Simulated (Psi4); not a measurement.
# A workflow on GeSiH6O (SMILES [SiH3][O][GeH3])

We compute a structure relaxation (singlet GeSiH6O, CAM-B3LYP/def2-SVPD), then the energy (doublet GeSiH6O+, UCAM-B3LYP/def2-SVPD), then a geometry optimisation (doublet GeSiH6O+, UCAM-B3LYP/def2-SVPD) of GeH6OSi. 

The calculation is run with Psi4 1.11.

## 1. The structure to begin with

GeSiH6O: 9 atoms, total charge 0, spin state singlet. SMILES: `[SiH3][O][GeH3]`. Geometry: relaxed at PBE0-D4/def2-TZVP (4 decimals). The run starts from this shape.

Bond lengths: Si1–O2 1.633 Å, O2–Ge3 1.776 Å, Si1–H4 1.490 Å, Si1–H5 1.484 Å, Si1–H6 1.490 Å, Ge3–H7 1.532 Å, Ge3–H8 1.538 Å, Ge3–H9 1.538 Å. Some angles: Si1–O2–Ge3 134.7°, O2–Si1–H4 111.0°, O2–Si1–H5 108.2°, O2–Si1–H6 111.0°, O2–Ge3–H7 105.5°, O2–Ge3–H8 108.4°, O2–Ge3–H9 108.4°, H4–Si1–H5 109.4°, H4–Si1–H6 107.8°, H5–Si1–H6 109.4°.

## 2. A structure relaxation at CAM-B3LYP/def2-SVPD (density fitting) (run 1)

Contents of geh6osi.sdf:

```

     RDKit          3D

  9  8  0  0  0  0  0  0  0  0999 V2000
   -0.6866    1.0331   -0.9214 Si  0  0  0  0  0  4  0  0  0  0  0  0
    0.5927    0.2019   -0.3394 O   0  0  0  0  0  0  0  0  0  0  0  0
    0.8098   -1.0495    0.9017 Ge  0  0  0  0  0  4  0  0  0  0  0  0
   -1.6975    0.1132   -1.5145 H   0  0  0  0  0  0  0  0  0  0  0  0
   -0.1958    1.9648   -1.9667 H   0  0  0  0  0  0  0  0  0  0  0  0
   -1.3556    1.8108    0.1593 H   0  0  0  0  0  0  0  0  0  0  0  0
    2.3108   -1.3556    0.9170 H   0  0  0  0  0  0  0  0  0  0  0  0
   -0.0188   -2.2805    0.4984 H   0  0  0  0  0  0  0  0  0  0  0  0
    0.3293   -0.4844    2.2487 H   0  0  0  0  0  0  0  0  0  0  0  0
  2  1  1  0
  3  2  1  0
  4  1  1  0
  5  1  1  0
  6  1  1  0
  7  3  1  0
  8  3  1  0
  9  3  1  0
M  END
$$$$
```

Contents of job.py:

```python
import psi4
from rdkit import Chem

psi4.set_memory('1600 MB')
psi4.set_num_threads(1)
psi4.core.set_output_file('output.dat', False)

rd = Chem.SDMolSupplier('geh6osi.sdf', removeHs=False, sanitize=False)[0]
xyz = rd.GetConformer().GetPositions()
atoms = '\n'.join(f'{a.GetSymbol()} {x:.4f} {y:.4f} {z:.4f}' for a, (x, y, z) in zip(rd.GetAtoms(), xyz))
geom = psi4.geometry('0 1\n' + atoms + '\nsymmetry c1')

psi4.set_options({
    'basis': 'def2-SVPD',
})

E = psi4.optimize("cam-b3lyp", molecule=geom)
print(f'total energy {E:.8f} hartree = {E * 27.211386:.5f} eV')
print(geom.to_string(dtype='xyz', units='Angstrom'))
for k, v in sorted(psi4.core.scalar_variables().items()):
    print(f'{k:45s} {v:18.10f}')
```

Command:

```sh
python job.py
```

output.dat:

```text
[...]
  Running in c1 symmetry.
[...]
  Nuclear repulsion =  267.000615689786741
[...]
  Multiplicity = 1
[...]
  Nalpha       = 30
  Nbeta        = 30
[...]
    Number of basis functions: 133
[...]
   @DF-RKS iter   1: -2443.66296203753609   -2.25936e+00   1.84163e-02 ADIIS/DIIS
[...]
   @DF-RKS iter   7: -2445.05859275032662   -7.27596e-12   5.48620e-09 DIIS
[...]
  @DF-RKS Final Energy: -2445.05859275032662
   => Energetics <=
    Nuclear Repulsion Energy =            264.3791738168800407
    One-Electron Energy =               -3928.9594740100737909
    Two-Electron Energy =                1305.0228176900559447
    DFT Exchange-Correlation Energy =     -85.5011102471894446
    Empirical Dispersion Energy =           0.0000000000000000
    VV10 Nonlocal Energy =                  0.0000000000000000
    Total Energy =                      -2445.0585927503270796
[...]
  -Total Gradient:
     Atom            X                  Y                   Z
    ------   -----------------  -----------------  -----------------
       1       -0.000020139532     0.000028738500    -0.000022060738
       2        0.000052922636    -0.000041390484     0.000025128309
       3        0.000001605963     0.000096570478    -0.000096598094
       4        0.000007558767     0.000003754162    -0.000006515380
       5        0.000008428248     0.000007378450    -0.000008782611
       6        0.000007525626     0.000004407365    -0.000005154743
       7        0.000009152554    -0.000004287655     0.000002888635
       8        0.000009700790    -0.000003830750     0.000011769472
       9        0.000007700585    -0.000013639482     0.000002452325
[...]
```

It took 2.6 min on 1 thread of Intel Xeon Platinum 8259CL at 2.50GHz (Skylake/Cascade Lake), shared host; peak memory 1.2 GiB.

Steps, from the record of the run:

```
step  energy from the first frame kept (eV)  largest force (eV/Å)
   0                                 0.0000                0.9502
   1                                -0.0147                0.2371
   2                                -0.0157                0.0427
   3                                -0.0159                0.0340
   4                                -0.0161                0.0283
   5                                -0.0162                0.0175
   6                                -0.0162                0.0070
```

After the run. Bond lengths: Si1–O2 1.659 Å, O2–Ge3 1.781 Å, Si1–H4 1.490 Å, Si1–H5 1.484 Å, Si1–H6 1.490 Å, Ge3–H7 1.529 Å, Ge3–H8 1.534 Å, Ge3–H9 1.534 Å. Some angles: Si1–O2–Ge3 137.9°, O2–Si1–H4 110.6°, O2–Si1–H5 108.0°, O2–Si1–H6 110.6°, O2–Ge3–H7 105.6°, O2–Ge3–H8 108.3°, O2–Ge3–H9 108.3°, H4–Si1–H5 109.6°, H4–Si1–H6 108.4°, H5–Si1–H6 109.6°.

## 3. The doublet cation: the energy at UCAM-B3LYP/def2-SVPD (density fitting) (run 2)

Contents of geh6osi.dat:

```
memory 1600 MB

molecule geom {
  1 2
  Si    -0.708382     1.063317    -0.947766
  O      0.561542     0.195624    -0.325692
  Ge     0.824034    -1.060524     0.909865
  H     -1.718359     0.152581    -1.556985
  H     -0.173950     1.979063    -1.986644
  H     -1.375909     1.857347     0.122133
  H      2.326527    -1.341606     0.898995
  H      0.010774    -2.300668     0.516181
  H      0.358451    -0.509048     2.263956
  units angstrom
  symmetry c1
}

set {
  reference uks
}

e_tot, wfn = energy("cam-b3lyp/def2-SVPD", return_wfn=True)
```

Command:

```sh
psi4 -n 1 geh6osi.dat geh6osi.out
```

geh6osi.out:

```text
[...]
  Running in c1 symmetry.
[...]
  Nuclear repulsion =  264.379192443055729
[...]
  Multiplicity = 2
[...]
  Nalpha       = 30
  Nbeta        = 29
[...]
    Number of basis functions: 133
[...]
   @DF-UKS iter   1: -2443.29991851418436   -1.93488e+00   1.82833e-02 ADIIS/DIIS
[...]
   @DF-UKS iter  11: -2444.66685134759837   -1.34281e-07   7.33663e-07 DIIS
[...]
   @S^2 Observed:                7.619514144E-01
[...]
  @DF-UKS Final Energy: -2444.66685134759837
   => Energetics <=
    Nuclear Repulsion Energy =            264.3791924430557287
    One-Electron Energy =               -3915.4450313670072319
    Two-Electron Energy =                1291.6942925750963695
    DFT Exchange-Correlation Energy =     -85.2953049987431200
    Empirical Dispersion Energy =           0.0000000000000000
    VV10 Nonlocal Energy =                  0.0000000000000000
    Total Energy =                      -2444.6668513475983673
[...]
 Multipole Moments:
 ------------------------------------------------------------------------------------
     Multipole            Electronic (a.u.)      Nuclear  (a.u.)        Total (a.u.)
 ------------------------------------------------------------------------------------
 L = 1.  Multiply by 2.5417464519 to convert [e a0] to [Debye]
 Dipole X            :          5.7947208           -6.7872242           -0.9925034
 Dipole Y            :         -7.9081969            8.4413429            0.5331460
 Dipole Z            :          6.8849597           -7.2348192           -0.3498595
 Magnitude           :                                                    1.1797073
[...]
```

Wall time 29 s (1 thread of Intel Xeon Platinum 8259CL at 2.50GHz (Skylake/Cascade Lake), shared host); peak memory 1.1 GiB.

## 4. The doublet cation: a structure relaxation at UCAM-B3LYP/def2-SVPD (density fitting) (run 3)

Contents of calc.dat:

```
memory 1.6 GB

molecule geom {
  1 2
  Si    -1.33864797     2.00937791    -1.79101817
  O      1.06116059     0.36967578    -0.61546868
  Ge     1.55719858    -2.00409991     1.71939566
  H     -3.24722789     0.28833630    -2.94227523
  H     -0.32871786     3.73988705    -3.75421307
  H     -2.60009118     3.50987715     0.23079792
  H      4.39649885    -2.53526791     1.69885434
  H      0.02035991    -4.34763242     0.97544072
  H      0.67737422    -0.96196130     4.27825680
  units au
  symmetry c1
}

set {
  reference uks
  geom_maxiter 50
}

opt('cam-b3lyp/def2-SVPD')
print_variables()
```

Command:

```sh
psi4 calc.dat calc.out -n 1
```

calc.out:

```text
Psi4 1.11 release

gradient() will perform analytic gradient computation.

   => Loading Basis Set <=

    Name: DEF2-SVPD
    Role: ORBITAL
    Keyword: BASIS

         ---------------------------------------------------------
                                   SCF
                              UKS Reference
                        1 Threads,   1525 MiB Core
         ---------------------------------------------------------

  ==> Geometry <==

    Molecular point group: c1
    Full point group: C1

[... 155 lines left out ...]
   @DF-UKS iter   3: -2444.65052922755740   -3.30403e+00   1.78342e-03 ADIIS/DIIS
[... 12 lines left out ...]
   @DF-UKS iter  16: -2444.66685138129151   -9.60881e-10   5.84362e-08 DIIS
[... 66 lines left out ...]
    One-Electron Energy =               -3915.4441899749808726
[... 89 lines left out ...]
    Two-Electron Energy =                1281.1089124580328189
[... 199 lines left out ...]
    Weights Tolerance      =       1.00E-15
[... 11 lines left out ...]
  Cached 100.0% of DFT collocation blocks in 0.609 [GiB].

  Minimum eigenvalue in the overlap matrix is 2.1856938510E-04.
  Reciprocal condition number of the overlap matrix is 2.8699279612E-05.
    Using symmetric orthogonalization.

  ==> Iterations <==

                           Total Energy        Delta E     RMS |[F,P]|

   @DF-UKS iter   0: -2444.68328730039275   -2.44468e+03   4.92497e-05
   @DF-UKS iter   1: -2444.68318862147953    9.86789e-05   6.40601e-06 DIIS
   @DF-UKS iter   2: -2444.68318863373861   -1.22591e-08   9.58273e-06 DIIS
   @DF-UKS iter   3: -2444.68318929170255   -6.57964e-07   9.48183e-07 DIIS

[set-up sections that repeat, and orbital energies of the middle runs, are left out above]
```

Wall time 16 min (1 thread of Intel Xeon Platinum 8259CL at 2.50GHz (Skylake/Cascade Lake), shared host).

Time ran out before the run finished.

## 5. Outcome

| quantity | value |
| --- | --- |
| run 1, CAM-B3LYP/def2-SVPD: total energy at the end | -2445.05859 Eh |
| run 1, CAM-B3LYP/def2-SVPD: dipole moment | 1.22 D |
| run 1, CAM-B3LYP/def2-SVPD: HOMO energy | -9.80 eV |
| run 1, CAM-B3LYP/def2-SVPD: LUMO energy | 0.56 eV |
| run 1, CAM-B3LYP/def2-SVPD: HOMO–LUMO gap | 10.36 eV |
| doublet cation, run 2: total energy | -2444.66685 Eh |
| doublet cation, run 2: HOMO energy (highest over α and β) | -15.90 eV |
| doublet cation, run 2: LUMO energy (lowest over α and β) | -11.54 eV |
| doublet cation, run 2: ⟨S²⟩ | 0.762 |
| doublet cation, run 3 | no result (timeout) |

In words: The optimisation (run 1, CAM-B3LYP/def2-SVPD) took 7 steps and changed the energy by -0.016 eV. 1 of the 3 runs did not end normally.
